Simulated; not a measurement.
# One shape, several levels: doublet [GeH2]−

Wanted: a comparison of 3 runs (U-r2SCAN0/STO-3G, UBLYP/STO-3G, UCCSD/STO-3G) of doublet [GeH2]−. 

The results are computed with an electronic-structure code.

33 further runs of the same task are left out: 6 that didn't finish, 27 set aside as unsound or not needed.

## (1) The system as given

[GeH2]−: 3 atoms, total charge -1, spin state doublet. SMILES of the parent species: `[H][Ge][H]`. Geometry: a GFN2-xTB relaxation, a rough one for these elements and not checked as a minimum. That shape belongs to the parent species and isn't relaxed for this state.

Bond lengths: Ge1–H2 1.609 Å, Ge1–H3 1.607 Å. Angles: H2–Ge1–H3 86.5°.

## (2) The energy at U-r2SCAN0/STO-3G (run 1)

molecule.yaml

```yaml
crystal:
  periodic: [false, false, false]
  atoms:
    - {symbol: Ge, position_ang: [0.004590, -0.009050, -0.781020]}
    - {symbol: H, position_ang: [1.098840, -0.017820, 0.398440]}
    - {symbol: H, position_ang: [-1.103430, 0.026870, 0.382580]}
basis:
  gaussian:
    orbitals: STO-3G
total_charge: -1
magnetization:
  spin_polarized: true
  initial_magnetization: 1
hamiltonian:
  xc: {name: r2SCAN0}
accuracy: high
```

Run with:

```console
$ dft run molecule.yaml --threads 1 --pin off --max-ram 2610MiB --events-out events.jsonl --progress --plain --runs-dir runs
```

Log:

```text
Warning: RAYON_NUM_THREADS=1 ignored (pool sized by the plan → 1); use --threads N
Functional definition: r2SCAN0
  name "r2SCAN0"
  parameter a = 0.25
  parameter k0 = 0.174
  parameter k1 = 0.065
  parameter a1 = 4.9479
  exchange = (1 - a)*r2scan_x(k0 = k0, k1 = k1, a1 = a1) + a*exact_x
  correlation = r2scan_c
235 factors; integrals over basis functions are off by at most 1.3e-8 eV
mean field evaluation 1: about -55885.7957 eV, gradient 2.6e1 eV
mean field evaluation 2: about -55893.2727 eV, gradient 1.7e1 eV
mean field evaluation 4: about -55895.3829 eV, gradient 3.0e0 eV
mean field evaluation 8: about -55895.4723 eV, gradient 3.4e-2 eV
mean field evaluation 16: about -55895.4724 eV, gradient 6.2e-5 eV
mean field evaluation 32: about -55895.2058 eV, gradient 2.3e0 eV
mean field -55895.47240774 eV, -2054.1207236725 hartree, gradient 7.2e-8 eV, S^2 0.753616; 4 other end points of the search recorded, 0 dependent functions left out
reference -55895.47240828 eV, -2054.1207236922 hartree; 18, 17 occupied and 2, 3 virtual orbitals, 235 factors
Total energy: -55895.47240828 eV, -2054.1207236922 hartree
```

Run time: 4.5 s. Hardware: 1 thread of Arm Neoverse V1, shared host; peak memory 0.17 GiB.

## (3) A single-point energy at UBLYP/STO-3G (run 2)

in.yaml

```yaml
crystal:
  periodic: [false, false, false]
  atoms:
    - {symbol: Ge, position_ang: [0.004590, -0.009050, -0.781020]}
    - {symbol: H, position_ang: [1.098840, -0.017820, 0.398440]}
    - {symbol: H, position_ang: [-1.103430, 0.026870, 0.382580]}
basis:
  gaussian: {orbitals: STO-3G}
total_charge: -1
magnetization: {spin_polarized: true, initial_magnetization: 1}
hamiltonian: {xc: {name: BLYP}}
accuracy: high
```

Run with:

```console
$ dft run in.yaml --threads 1 --pin off --max-ram 2610MiB --events-out events.jsonl --progress --plain --runs-dir runs
```

Log:

```text
Warning: RAYON_NUM_THREADS=1 ignored (pool sized by the plan → 1); use --threads N
Functional definition: BLYP
  name "BLYP"
  parameter beta = 0.0042
  parameter a = 0.04918
  parameter b = 0.132
  parameter c = 0.2533
  parameter d = 0.349
  exchange = b88_x(beta = beta)
  correlation = lyp_c(a = a, b = b, c = c, d = d)
235 factors; integrals over basis functions are off by at most 1.3e-8 eV
mean field evaluation 1: about -55780.4609 eV, gradient 1.3e2 eV
mean field evaluation 2: about -55863.1675 eV, gradient 4.3e1 eV
mean field evaluation 4: about -55888.7898 eV, gradient 7.4e0 eV
mean field evaluation 8: about -55884.7821 eV, gradient 1.8e1 eV
mean field evaluation 16: about -55889.5360 eV, gradient 1.7e-2 eV
mean field evaluation 32: about -55887.7679 eV, gradient 1.2e1 eV
mean field -55889.53591286 eV, -2053.9025615094 hartree, gradient 3.1e-8 eV, S^2 0.751064; 4 other end points of the search recorded, 0 dependent functions left out
reference -55889.53594555 eV, -2053.9025627107 hartree; 18, 17 occupied and 2, 3 virtual orbitals, 235 factors
Total energy: -55889.53594555 eV, -2053.9025627107 hartree
```

Run time: 1.4 s. Hardware: 1 thread of Arm Neoverse V1, shared host; peak memory 0.1 GiB.

## (4) A single-point energy at UCCSD/STO-3G (run 3)

input.yaml

```yaml
crystal:
  periodic: [false, false, false]
  atoms:
    - symbol: Ge
      position_ang: [0.004590, -0.009050, -0.781020]
    - symbol: H
      position_ang: [1.098840, -0.017820, 0.398440]
    - symbol: H
      position_ang: [-1.103430, 0.026870, 0.382580]
basis:
  gaussian:
    orbitals: STO-3G
total_charge: -1
magnetization:
  spin_polarized: true
  initial_magnetization: 1
correlation:
  method: ccsd
  frozen_orbitals: {Ge: 9, H: 0}
accuracy: high
scf:
  omitted_lower_state_checks: [cluster_reference, increment]
```

Run with:

```console
$ dft run input.yaml --threads 1 --pin off --max-ram 2610MiB --events-out events.jsonl --progress --plain --runs-dir runs
```

Log, shortened:

```text
Warning: RAYON_NUM_THREADS=1 ignored (pool sized by the plan → 1); use --threads N
Functional definition: HF
  name "HF"
[...]
235 factors; integrals over basis functions are off by at most 1.3e-8 eV
[...]
mean field -55855.67061255 eV, -2052.6580346779 hartree, gradient 4.0e-8 eV, S^2 0.757309; 0 other end points of the search recorded, 0 dependent functions left out
9 core orbitals not correlated: weight in the atoms' cores, before any rotation towards them, 1.000 or more for the frozen orbitals, at most 0.000 for the correlated occupied ones
reference -55855.67061255 eV, -2052.6580346779 hartree; 9, 8 occupied and 2, 3 virtual orbitals, 235 factors
second order -0.71160402 eV of doubles, -0.00000000 eV of singles
cycle   1  -0.93835296 eV  change   -2.3e-1 eV  update   4.4e-2
[...]
cycle  20  -1.08099351 eV  change  -9.3e-10 eV  update  9.3e-10
Total energy: -55856.75160606 eV, -2052.6977604565 hartree
Checks for a lower state left out: cluster_reference, increment
```

Run time: 0.2 s. Hardware: 1 thread of Arm Neoverse V1, shared host.

## (5) All runs side by side

```tsv
run	level	frozen core orbitals	energy (Eh)	⟨S²⟩	wall time
1	U-r2SCAN0/STO-3G	–	-2054.120724	0.754	4.5 s
2	UBLYP/STO-3G	–	-2053.902563	0.751	1.4 s
3	UCCSD/STO-3G	9	-2052.697760	0.757	0.2 s
```

## (6) Results

| quantity | value |
| --- | --- |
| run 3: total energy | -2052.69776 Eh |
| run 3: correlation energy (9 core orbitals frozen) | -39.7 mEh |
| run 3: ⟨S²⟩ of the reference determinant | 0.757 |
| run 3: T1 diagnostic | 0.005 |

In words: Totals of different functionals can't be ranked against each other. In runs 1, 2, 3 the basis is minimal, so the values are rough. All runs together took 6.2 s, the longest 4.5 s.
